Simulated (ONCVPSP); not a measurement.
# How the qcut of the d channel shapes an ONCV potential for Xe, part 2 of 3

One potential is built and tested. Then the qcut of the d channel is changed, to learn what it costs or gains.

ONCVPSP 4.0.1; first potential PBE, fully relativistic. Step numbers count through all parts.

## Step 4: Logarithmic derivatives

Taken from the files of the generation run. The phase is arctan(r·R′/R) of the radial function R, unwrapped, with energies in Ha. A pole is an energy at which the radial function vanishes at the test radius. The pseudo phase is shifted by a multiple of π to meet the all-electron one at the reference energy. Levels narrower than the energy grid can be missing from the poles. The last column is the largest difference on the grid between −0.5 and +0.5 Ha.

```tsv
channel	radius (bohr)	reference (Ha)	poles AE	poles PS	window around the reference with phases within 0.05 rad (Ha)	largest difference near zero (rad)
s	1.42	-0.72	none	none	the whole range	0.000
p3/2	2.03	-0.29	1.59	1.59	the whole range	0.000
p1/2	2.03	-0.33	1.37	1.37	the whole range	0.000
d5/2	1.82	0.29	4.42	-1.46, 4.56	above -1.1	0.005
d3/2	1.82	0.29	4.35	-1.46, 4.48	above -1.1	0.005
```

Phases (rad) along the scan:

```tsv
E (Ha)	d3/2 AE	d3/2 PS	p3/2 AE	p3/2 PS
-1.98	1.467	4.216	1.116	1.114
-1.62	1.331	2.762	0.997	0.995
-1.26	1.249	1.343	0.774	0.773
-0.90	1.167	1.194	0.302	0.301
-0.54	1.063	1.072	-0.465	-0.465
-0.18	0.907	0.909	-0.997	-0.997
0.18	0.643	0.643	-1.248	-1.248
0.54	0.183	0.184	-1.382	-1.382
0.90	-0.411	-0.410	-1.466	-1.466
1.26	-0.852	-0.851	-1.526	-1.527
1.62	-1.101	-1.101	-1.575	-1.575
1.98	-1.247	-1.247	-1.617	-1.617
2.34	-1.340	-1.340	-1.659	-1.659
2.70	-1.406	-1.405	-1.705	-1.705
3.06	-1.455	-1.453	-1.761	-1.761
3.42	-1.494	-1.491	-1.839	-1.839
3.78	-1.527	-1.522	-1.965	-1.965
4.14	-1.555	-1.549	-2.220	-2.221
4.50	-1.582	-1.572	-2.853	-2.853
4.86	-1.608	-1.594	-3.760	-3.760
```

## Step 5: Convergence and ghost test

Read off the output, the cutoffs (Ha) at which the residual kinetic energy of the hardest occupied pseudo-wave falls to 1 and 0.1 mHa per electron: 58 Ha and 71 Ha.

The program's own ghost test: GHOST(-) flagged for s at -198.9 eV, d5/2 at -41.7 eV, d3/2 at -41.6 eV; GHOST(+) flagged for p3/2 at 249.6 eV, p1/2 at 267.1 eV.

Cutoff (Ha) at which the first wave of each channel reaches a given error (Ha per electron):

```tsv
error	s	p	d
1.0e-02	13.0	2.7	13.2
3.2e-03	49.0	5.7	17.0
1.0e-03	57.6	12.5	39.0
3.2e-04	63.7	24.0	49.0
1.0e-04	71.4	28.1	53.7
3.2e-05	92.9	40.1	60.1
```

## Step 6: Changed: qcut of the d channel (1/bohr) = 3.5

Contents of Xe.dat:

```
# ATOM AND REFERENCE CONFIGURATION
# atsym  z   nc   nv     iexc    psfile
  Xe 54.00    9    2        4      upf
#
#   n    l    f
    1    0    2.00
    2    0    2.00
    2    1    6.00
    3    0    2.00
    3    1    6.00
    3    2   10.00
    4    0    2.00
    4    1    6.00
    4    2   10.00
    5    0    2.00
    5    1    6.00
#
# PSEUDOPOTENTIAL AND OPTIMIZATION
# lmax
    2
#
#   l,   rc,      ep,       ncon, nbas, qcut
    0    1.40    0.00    4    7    4.50
    1    2.00    0.00    3    6    3.50
    2    1.80    0.29    4    7    3.50
#
# LOCAL POTENTIAL
# lloc, lpopt,  rc(5),   dvloc0
    4    5    1.30    4.00
#
# VANDERBILT-KLEINMAN-BYLANDER PROJECTORs
# l, nproj, debl
    0    3    2.90
    1    3    2.70
    2    2    1.70
#
# MODEL CORE CHARGE
# icmod, fcfact, rcfact
    2    0.60    1.05
#
# LOG DERIVATIVE ANALYSIS
# epsh1, epsh2, depsh
   -2.00    5.00    0.02
#
# OUTPUT GRID
# rlmax, drl
    6.00    0.01
#
# TEST CONFIGURATIONS
# ncnf
    4
# nvcnf
#   n    l    f
    2
    5    0    2.00
    5    1    5.00
#
    2
    5    0    2.00
    5    1    4.00
#
    2
    5    0    2.00
    5    1    3.00
#
    2
    5    0    2.00
    5    1    5.50
#
```

On the command line:

```bash
$ oncvpspr.x < Xe.dat > Xe.out
```

The output, Xe.out (without the consistency checks and plot data):

```text
ONCVPSP  (Optimized Norm-Conservinng Vanderbilt PSeudopotential)
relativistic version 4.0.1

[... all-electron levels as in step 2 ...]

Begin loop to  construct optimized pseudo wave functions
and semi-local pseudopoentials for all angular momenta

   Wellstate for l =  0  n =  7 kap= -1
     eigenvalue =   2.1755
     asymptotic potential =   2.6755
     half-point radius =  3.6204

   Wellstate for l =  0  n =  8 kap= -1
     eigenvalue =   5.0755
     asymptotic potential =   5.5755
     half-point radius =  3.2758

Calculating optimized projector #   1

 for l=   0

    Fraction of norm inside rc  0.221335
    Optimizing pswf for qcut=   4.51 a_B^-1,  ecut=  10.17 Ha
    Residual kinetic energy error=  1.13D-02 Ha

    Energy error per electron        Cutoff
         Ha          eV             Ha
         0.01000     0.27211       12.97
         0.00100     0.02721       57.56
         0.00010     0.00272       71.44

Calculating optimized projector #   2

 for l=   0

    Fraction of norm inside rc  0.073179
    Optimizing pswf for qcut=   4.51 a_B^-1,  ecut=  10.17 Ha
    Residual kinetic energy error=  3.55D-03 Ha

    Energy error per electron        Cutoff
         Ha          eV             Ha
         0.01000     0.27211        8.99
         0.00100     0.02721       11.57
         0.00010     0.00272       36.16
         0.00001     0.00027       90.21

Calculating optimized projector #   3

 for l=   0

    Fraction of norm inside rc  0.056119
    Optimizing pswf for qcut=   4.51 a_B^-1,  ecut=  10.17 Ha
    Residual kinetic energy error=  5.95D-02 Ha

    Energy error per electron        Cutoff
         Ha          eV             Ha
         0.01000     0.27211       12.06
         0.00100     0.02721       24.32
         0.00010     0.00272       61.66
         0.00001     0.00027      115.07

   Wellstate for l =  1  n =  7 kap= -2
     eigenvalue =   2.4114
     asymptotic potential =   2.9114
     half-point radius =  3.8231

   Wellstate for l =  1  n =  8 kap= -2
     eigenvalue =   5.1114
     asymptotic potential =   5.6114
     half-point radius =  3.5618

Calculating optimized projector #   1

 for l=   1

    Fraction of norm inside rc  0.389228
    Optimizing pswf for qcut=   3.50 a_B^-1,  ecut=   6.14 Ha
    Residual kinetic energy error=  2.67D-03 Ha

    Energy error per electron        Cutoff
         Ha          eV             Ha
         0.01000     0.27211        2.66
         0.00100     0.02721       12.49
         0.00010     0.00272       28.07
         0.00001     0.00027       56.84

Calculating optimized projector #   2

 for l=   1

    Fraction of norm inside rc  0.116010
    Optimizing pswf for qcut=   3.50 a_B^-1,  ecut=   6.14 Ha
    Residual kinetic energy error=  2.93D-02 Ha

    Energy error per electron        Cutoff
         Ha          eV             Ha
         0.01000     0.27211        7.62
         0.00100     0.02721       17.75
         0.00010     0.00272       32.86
         0.00001     0.00027       39.55

Calculating optimized projector #   3

 for l=   1

    Fraction of norm inside rc  0.113135
    Optimizing pswf for qcut=   3.50 a_B^-1,  ecut=   6.14 Ha
    Residual kinetic energy error=  1.19D-01 Ha

    Energy error per electron        Cutoff
         Ha          eV             Ha
         0.01000     0.27211       13.98
         0.00100     0.02721       35.59
         0.00010     0.00272       57.89
         0.00001     0.00027       98.73

   Wellstate for l =  1  n =  7 kap=  1
     eigenvalue =   2.3661

   Wellstate for l =  1  n =  8 kap=  1
     eigenvalue =   5.0783

Calculating optimized projector #   1

 for l=   1

    Fraction of norm inside rc  0.442884
    Optimizing pswf for qcut=   3.50 a_B^-1,  ecut=   6.14 Ha
    Residual kinetic energy error=  2.66D-03 Ha

    Energy error per electron        Cutoff
         Ha          eV             Ha
         0.01000     0.27211        2.70
         0.00100     0.02721       13.15
         0.00010     0.00272       29.33
         0.00001     0.00027       59.04

Calculating optimized projector #   2

 for l=   1

    Fraction of norm inside rc  0.117695
    Optimizing pswf for qcut=   3.50 a_B^-1,  ecut=   6.14 Ha
    Residual kinetic energy error=  2.59D-02 Ha

    Energy error per electron        Cutoff
         Ha          eV             Ha
         0.01000     0.27211        7.63
         0.00100     0.02721       18.68
         0.00010     0.00272       33.98
         0.00001     0.00027       40.20

Calculating optimized projector #   3

 for l=   1

    Fraction of norm inside rc  0.121089
    Optimizing pswf for qcut=   3.50 a_B^-1,  ecut=   6.14 Ha
    Residual kinetic energy error=  1.26D-01 Ha

    Energy error per electron        Cutoff
         Ha          eV             Ha
         0.01000     0.27211       12.20
         0.00100     0.02721       31.18
         0.00010     0.00272       54.30
         0.00001     0.00027       92.97

   Wellstate for l =  2  n =  5 kap= -3
     eigenvalue =   0.2900
     asymptotic potential =   0.7900
     half-point radius =  4.1931

   Wellstate for l =  2  n =  6 kap= -3
     eigenvalue =   1.9900
     asymptotic potential =   2.4900
     half-point radius =  3.3118

Calculating optimized projector #   1

 for l=   2

    Fraction of norm inside rc  0.106903
    Optimizing pswf for qcut=   3.51 a_B^-1,  ecut=   6.15 Ha
    Residual kinetic energy error=  2.06D-02 Ha

    Energy error per electron        Cutoff
         Ha          eV             Ha
         0.01000     0.27211       16.93
         0.00100     0.02721       49.22
         0.00010     0.00272       58.89
         0.00001     0.00027       92.96

Calculating optimized projector #   2

 for l=   2

    Fraction of norm inside rc  0.204085
    Optimizing pswf for qcut=   3.51 a_B^-1,  ecut=   6.15 Ha
    Residual kinetic energy error=  1.96D-01 Ha

    Energy error per electron        Cutoff
         Ha          eV             Ha
         0.01000     0.27211       52.17
         0.00100     0.02721       70.84
         0.00010     0.00272       90.23
         0.00001     0.00027      126.10

   Wellstate for l =  2  n =  5 kap=  2
     eigenvalue =   0.2900

   Wellstate for l =  2  n =  6 kap=  2
     eigenvalue =   1.9842

Calculating optimized projector #   1

 for l=   2

    Fraction of norm inside rc  0.110892
    Optimizing pswf for qcut=   3.51 a_B^-1,  ecut=   6.15 Ha
    Residual kinetic energy error=  1.70D-02 Ha

    Energy error per electron        Cutoff
         Ha          eV             Ha
         0.01000     0.27211       12.07
         0.00100     0.02721       48.47
         0.00010     0.00272       58.05
         0.00001     0.00027       91.33

Calculating optimized projector #   2

 for l=   2

    Fraction of norm inside rc  0.207813
    Optimizing pswf for qcut=   3.51 a_B^-1,  ecut=   6.15 Ha
    Residual kinetic energy error=  1.98D-01 Ha

    Energy error per electron        Cutoff
         Ha          eV             Ha
         0.01000     0.27211       42.66
         0.00100     0.02721       70.36
         0.00010     0.00272       87.41
         0.00001     0.00027      124.87

Construct Vanderbilt / Kleinmman-Bylander projectors

B matrix Hermiticity error, ll=  0  kap= -1
   1   2   -2.5401D-04
   1   3    5.2268D-04
   2   3    1.7744D-04

  Orthonormal projector coefficients -1.2326E+01  1.0350E+01  5.1892E+00

B matrix Hermiticity error, ll=  1  kap= -2
   1   2   -2.0494D-04
   1   3    3.2328D-04
   2   3    1.8894D-04

  Orthonormal projector coefficients  8.6192E+00  3.2148E+00  7.8014E-01

B matrix Hermiticity error, ll=  1  kap=  1
   1   2   -2.1897D-04
   1   3    3.4198D-04
   2   3    1.9700D-04

  Orthonormal projector coefficients  8.3349E+00  3.3648E+00  9.4235E-01

B matrix Hermiticity error, ll=  2  kap= -3
   1   2    1.1092D-04

  Orthonormal projector coefficients -1.2946E+01  3.1705E+00

B matrix Hermiticity error, ll=  2  kap=  2
   1   2    1.1221D-04

  Orthonormal projector coefficients -1.2431E+01  2.9335E+00

 Orthonormal scalar projector coefficients, l =  1
  8.4820E+00  3.2284E+00  8.3303E-01  7.7893E-02  1.9793E-03  8.5336E-05

 Orthonormal spin-orbit projector coefficients, l =  1
 -1.0385E+00  9.1105E-01  1.9846E-01 -1.2289E-01  3.6082E-02 -2.8838E-03

 Orthonormal scalar projector coefficients, l =  2
 -1.2729E+01  3.0711E+00 -7.2285E-03  1.2727E-03

 Orthonormal spin-orbit projector coefficients, l =  2
 -4.1442E-01  2.7422E-01  5.4932E-02 -2.5605E-02

Model core correction analysis
  based on d2Exc/dn_idn_j

d2excae - all-electron derivatives

   -1.919523D-02   -1.508139D-02
   -1.508149D-02   -1.480767D-02

d2excps - pseudofunction derivatives with no core correction

   -3.048265D-02   -2.250643D-02
   -2.250755D-02   -2.083344D-02

rms 2nd derivative error    8.276372E-03

amplitude prefactor, scale prefactor
   19.8792    1.0777

d2excps - pseudofunction derivatives with core correction

   -2.426858D-02   -1.949905D-02
   -1.949918D-02   -1.963657D-02

rms 2nd derivative error    4.692780E-03

Pseudoatom total energy  -15.735889

Diagnostic tests using Vanderbilt-Kleinman-Bylander pseudopotentials
  relativistic with J = L +/- 1/2 projectors

   l  kap   rcore       rmatch      e in        delta e    norm test   slope test

   0  -1   1.4026516   1.4452391  -0.7245305   0.0000035   1.0000752   1.0000473
run_diag_r: lschvkbbe ERROR   2   0  -1  60  2.17546953E+00  1.90792258E+00
   0  -1   1.4026516   1.4452391   2.1754695  -0.2675470   0.1414262   0.1711621
run_diag_r: lschvkbbe ERROR   3   0  -1  60  5.07546952E+00  4.51792257E+00
   0  -1   1.4026516   1.4452391   5.0754695  -0.5575470   0.0708548   0.3239259

   1  -2   2.0083003   2.0692766  -0.2886490   0.0000434   1.0000708   1.0008785
   1   1   2.0083003   2.0692766  -0.3338970   0.0000552   1.0000778   1.0005329
   1  -2   2.0083003   2.0692766   2.4113510  -0.0000355   1.0003018   1.0003018
   1   1   2.0083003   2.0692766   2.3783319  -0.0000168   1.0002821   1.0002821
   1  -2   2.0083003   2.0692766   5.1113510   0.0005273   1.0002249   1.0002249
   1   1   2.0083003   2.0692766   5.0762021   0.0004508   1.0002722   1.0002722

   2  -3   1.8032876   1.8580393   0.2900000   0.0000152   1.0003266   1.0003266
   2   2   1.8032876   1.8580393   0.2841948   0.0000214   1.0003199   1.0003199
run_diag_r: lschvkbbe ERROR   2   2  -3  60  1.99000000E+00  1.74100000E+00
   2  -3   1.8032876   1.8580393   1.9900000  -0.2490000   0.5237837   0.8043963
run_diag_r: lschvkbbe ERROR   2   2   2  60  1.97949452E+00  1.73154507E+00
   2   2   1.8032876   1.8580393   1.9794945  -0.2479495   0.5122333   0.7748184

Diagnostic tests using Vanderbilt-Kleinman-Bylander pseudopotentials
  relativistic with scalar and spin-orbit non-local projectors

   l  kap   rcore       rmatch      e in        delta e    norm test   slope test

   0  -1   1.4026516   1.4452391  -0.7245305   0.0000035   1.0000752   1.0000473
run_diag_r: lschvkbbe ERROR   2   0  -1  60  2.17546953E+00  1.90792258E+00
   0  -1   1.4026516   1.4452391   2.1754695  -0.2675470   0.1414262   0.1711621
run_diag_r: lschvkbbe ERROR   3   0  -1  60  5.07546952E+00  4.51792257E+00
   0  -1   1.4026516   1.4452391   5.0754695  -0.5575470   0.0708548   0.3239259

   1  -2   2.0083003   2.0692766  -0.2886490  -0.0002037   0.9998935   0.9966374
   1   1   2.0083003   2.0692766  -0.3338970  -0.0002120   0.9999379   0.9981048
   1  -2   2.0083003   2.0692766   2.4113510  -0.0000520   1.0002571   1.0002571
   1   1   2.0083003   2.0692766   2.3783319  -0.0000185   1.0002689   1.0002689
   1  -2   2.0083003   2.0692766   5.1113510   0.0002462   1.0002854   1.0002854
   1   1   2.0083003   2.0692766   5.0762021   0.0001218   1.0003266   1.0003266

   2  -3   1.8032876   1.8580393   0.2900000   0.0011939   1.0000042   1.0000042
   2   2   1.8032876   1.8580393   0.2841948   0.0011951   0.9999888   0.9999888
run_diag_r: lschvkbbe ERROR   2   2  -3  60  1.99000000E+00  1.74100000E+00
   2  -3   1.8032876   1.8580393   1.9900000  -0.2490000   0.5225273   0.8056874
run_diag_r: lschvkbbe ERROR   2   2   2  60  1.97949452E+00  1.73154507E+00
   2   2   1.8032876   1.8580393   1.9794945  -0.2479495   0.5110825   0.7760911

Ghost test for J = L + 1/2

 Testing for bound ghosts
   n   l    E NL Schr. Eq   E Basis Diag.   E Cutoff

       0                       -7.307839    131.89  WARNING - GHOST(-)
   1   0       -0.724527       -0.713969    131.89

   2   1       -0.288606       -0.285351     54.85

       2                       -1.318452     78.34  WARNING - GHOST(-)

 Testing for highly-localized positive-energy ghosts
       l    <radius>/rc     E Basis Diag.   E Cutoff

       1        0.654640        9.174094     54.85  WARNING - GHOST(+)

Ghost test for J = L - 1/2

 Testing for bound ghosts
   n   l    E NL Schr. Eq   E Basis Diag.   E Cutoff

       0                       -7.307839    131.89  WARNING - GHOST(-)
   1   0       -0.724527       -0.713969    131.89

   2   1       -0.333842       -0.331721     54.85

       2                       -1.325461     78.34  WARNING - GHOST(-)

 Testing for highly-localized positive-energy ghosts
       l    <radius>/rc     E Basis Diag.   E Cutoff

       1        0.831678        9.816097     54.85  WARNING - GHOST(+)

Test configuration 0

   n   l kap    f        eae           eps        diff
   1   0  -1  2.0000-1262.23667601
   2   0  -1  2.0000 -196.37034701
   2   1  -2  4.0000 -172.55268427
   2   1   1  2.0000 -184.48281684
   3   0  -1  2.0000  -40.16636622
   3   1  -2  4.0000  -32.96151107
   3   1   1  2.0000  -35.22746554
   3   2  -3  6.0000  -23.79639509
   3   2   2  4.0000  -24.27524325
   4   0  -1  2.0000   -7.24849303
   4   1  -2  4.0000   -5.04871728
   4   1   1  2.0000   -5.50046266
   4   2  -3  6.0000   -2.15002090
   4   2   2  4.0000   -2.22295342
   5   0  -1  2.0000   -0.72453048   -0.72452702    3.46E-06
   5   1  -2  4.0000   -0.28864903   -0.28860561    4.34E-05
   5   1   1  2.0000   -0.33389696   -0.33384173    5.52E-05

    Total energies and differences
      AE_ref= -7.45027001E+03  AE_tst= -7.45027001E+03  dif=  0.00E+00
      PS_ref= -1.57358894E+01  PS_tst= -1.57358894E+01  dif= -2.13E-14
      PSP excitation error=  2.13E-14

Test configuration 1

   n   l kap    f        eae           eps        diff
   1   0  -1  2.0000-1262.61182363
   2   0  -1  2.0000 -196.74363987
   2   1  -2  4.0000 -172.92617038
   2   1   1  2.0000 -184.85639600
   3   0  -1  2.0000  -40.53856877
   3   1  -2  4.0000  -33.33371468
   3   1   1  2.0000  -35.59972911
   3   2  -3  6.0000  -24.16864571
   3   2   2  4.0000  -24.64751209
   4   0  -1  2.0000   -7.61854236
   4   1  -2  4.0000   -5.41846881
   4   1   1  2.0000   -5.87036246
   4   2  -3  6.0000   -2.51879872
   4   2   2  4.0000   -2.59183278
   5   0  -1  2.0000   -1.06749532   -1.06769298   -1.98E-04
   5   1  -2  3.3333   -0.60915790   -0.60915361    4.28E-06
   5   1   1  1.6667   -0.65991798   -0.65997798   -6.00E-05

    Total energies and differences
      AE_ref= -7.45027001E+03  AE_tst= -7.44980807E+03  dif=  4.62E-01
      PS_ref= -1.57358894E+01  PS_tst= -1.52739859E+01  dif=  4.62E-01
      PSP excitation error=  2.91E-05

Test configuration 2

   n   l kap    f        eae           eps        diff
   1   0  -1  2.0000-1263.03628753
   2   0  -1  2.0000 -197.16478100
   2   1  -2  4.0000 -173.34764640
   2   1   1  2.0000 -185.27803653
   3   0  -1  2.0000  -40.95772213
   3   1  -2  4.0000  -33.75286700
   3   1   1  2.0000  -36.01899328
   3   2  -3  6.0000  -24.58789443
   3   2   2  4.0000  -25.06679460
   4   0  -1  2.0000   -8.03368358
   4   1  -2  4.0000   -5.83302348
   4   1   1  2.0000   -6.28520502
   4   2  -3  6.0000   -2.93156796
   4   2   2  4.0000   -3.00478351
   5   0  -1  2.0000   -1.44321266   -1.44399497   -7.82E-04
   5   1  -2  2.6667   -0.96091934   -0.96119447   -2.75E-04
   5   1   1  1.3333   -1.01746851   -1.01797865   -5.10E-04

    Total energies and differences
      AE_ref= -7.45027001E+03  AE_tst= -7.44900746E+03  dif=  1.26E+00
      PS_ref= -1.57358894E+01  PS_tst= -1.44732147E+01  dif=  1.26E+00
      PSP excitation error= -1.24E-04

Test configuration 3

   n   l kap    f        eae           eps        diff
   1   0  -1  2.0000-1263.50341928
   2   0  -1  2.0000 -197.62695363
   2   1  -2  4.0000 -173.81031007
   2   1   1  2.0000 -185.74094414
   3   0  -1  2.0000  -41.41689152
   3   1  -2  4.0000  -34.21203240
   3   1   1  2.0000  -36.47832954
   3   2  -3  6.0000  -25.04721461
   3   2   2  4.0000  -25.52616623
   4   0  -1  2.0000   -8.48673748
   4   1  -2  4.0000   -6.28515592
   4   1   1  2.0000   -6.73778645
   4   2  -3  6.0000   -3.38101460
   4   2   2  4.0000   -3.45449893
   5   0  -1  2.0000   -1.84485963   -1.84686590   -2.01E-03
   5   1  -2  2.0000   -1.33766861   -1.33871542   -1.05E-03
   5   1   1  1.0000   -1.40027040   -1.40185091   -1.58E-03

    Total energies and differences
      AE_ref= -7.45027001E+03  AE_tst= -7.44784020E+03  dif=  2.43E+00
      PS_ref= -1.57358894E+01  PS_tst= -1.33052256E+01  dif=  2.43E+00
      PSP excitation error= -8.54E-04

Test configuration 4

   n   l kap    f        eae           eps        diff
   1   0  -1  2.0000-1262.41749914
   2   0  -1  2.0000 -196.55041408
   2   1  -2  4.0000 -172.73283126
   2   1   1  2.0000 -184.66300199
   3   0  -1  2.0000  -40.34599212
   3   1  -2  4.0000  -33.14113770
   3   1   1  2.0000  -35.40711615
   3   2  -3  6.0000  -23.97603965
   3   2   2  4.0000  -24.45489513
   4   0  -1  2.0000   -7.42725735
   4   1  -2  4.0000   -5.22736565
   4   1   1  2.0000   -5.67916918
   4   2  -3  6.0000   -2.32827729
   4   2   2  4.0000   -2.40125115
   5   0  -1  2.0000   -0.89132676   -0.89138922   -6.25E-05
   5   1  -2  3.6667   -0.44446195   -0.44442004    4.19E-05
   5   1   1  1.8333   -0.49242955   -0.49240410    2.55E-05

    Total energies and differences
      AE_ref= -7.45027001E+03  AE_tst= -7.45007936E+03  dif=  1.91E-01
      PS_ref= -1.57358894E+01  PS_tst= -1.55452668E+01  dif=  1.91E-01
      PSP excitation error=  2.22E-05
```

Run time: 6.8 s. Hardware: 1 thread, shared host.

The tests as a table, with energies relative to 5s2 5p6.

| valence configuration | charge | ΔE all-electron (eV) | error AE − PS (meV) |
| --- | --- | --- | --- |
| 5s2 5p5 | +1 | 12.570 | +0.8 |
| 5s2 5p4 | +2 | 34.356 | -3.4 |
| 5s2 5p3 | +3 | 66.118 | -23 |
| 5s2 5p5.5 | +0.5 | 5.188 | +0.6 |

With this change the loose cutoff stays at 58 Ha, the largest test error stays at -23 meV and a bound ghost remains (s, d5/2, d3/2).

(Continued in part 3 of 3.)
